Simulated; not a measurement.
What does this script print? It uses the Python package of the program (0.2.0).

The script, `c3h5bs_bde.py`:
```python
# -*- coding: utf-8 -*-
"""X-H bond energies of C3H5BS without relaxation."""

import dft as az


def energy_of(molecule, charge=0, unpaired=0):
    calc = (
        molecule.calculation()
        .basis(gaussian="6-31G")  # the orbital basis, by name
        .functional("CAM-B3LYP")
        .accuracy("medium")  # preset for grids and thresholds
    )
    if charge:
        calc = calc.charge(charge)
    if unpaired:
        calc = calc.spin("collinear", total=unpaired)
    report = calc.run().report
    if report["published_state_doubts"]:
        print("  doubts:", report["published_state_doubts"])
    return report["free_energy_ev"]

GEOMETRY = """
B    -0.67090    1.71770   -0.51430
C     0.01170    0.41820   -0.22470
C    -0.05010   -1.00460    0.02190
S    -0.85530   -2.51910    0.24270
C     1.19410   -0.31030   -0.01840
H    -1.89660    1.79800   -0.62090
H    -0.07150    2.76010   -0.65720
H    -1.02210   -2.30030    1.62460
H     1.79610   -0.47310   -0.87270
H     1.64770   -0.13770    1.02190
"""

def without(molecule, index):
    rest = az.Crystal.molecule()
    for i, site in enumerate(molecule.cartesian_sites):
        if i != index:
            rest = rest.atom(site.symbol, site.position_ang)
    return rest

mol = az.Crystal.molecule()
for line in GEOMETRY.strip().splitlines():
    symbol, *xyz = line.split()
    mol = mol.atom(symbol, [float(v) for v in xyz])

whole = energy_of(mol, 0)
hydrogen = energy_of(az.Crystal.molecule().atom("H", (0, 0, 0)), 0, 1)
print(f"E(molecule) = {whole:.5f} eV, E(H) = {hydrogen:.5f} eV")
for index in [6, 7, 9]:
    radical = energy_of(without(mol, index), 0, 1)
    print(f"H{index}: homolysis {96.485332 * (radical + hydrogen - whole):.1f} kJ/mol")
```

`python c3h5bs_bde.py` gives:
```text
E(molecule) = -14694.78844 eV, E(H) = -13.51936 eV
H6: homolysis 462.0 kJ/mol
H7: homolysis 234.4 kJ/mol
H9: homolysis 393.5 kJ/mol
```

What to keep in mind:
- The settings weren't tested for convergence.
- The geometry is a force-field or estimated start, not a minimum of this method, and the basis set is short of its limit. All parts are taken at fixed geometry, without zero-point energy.
- The expectation value of S² is noticeably off S(S+1) in at least one run, so that state is spin-contaminated.
- Hardware and time: 31 s on 1 thread of Arm Neoverse V1 (shared host), peak memory 0.25 GiB.
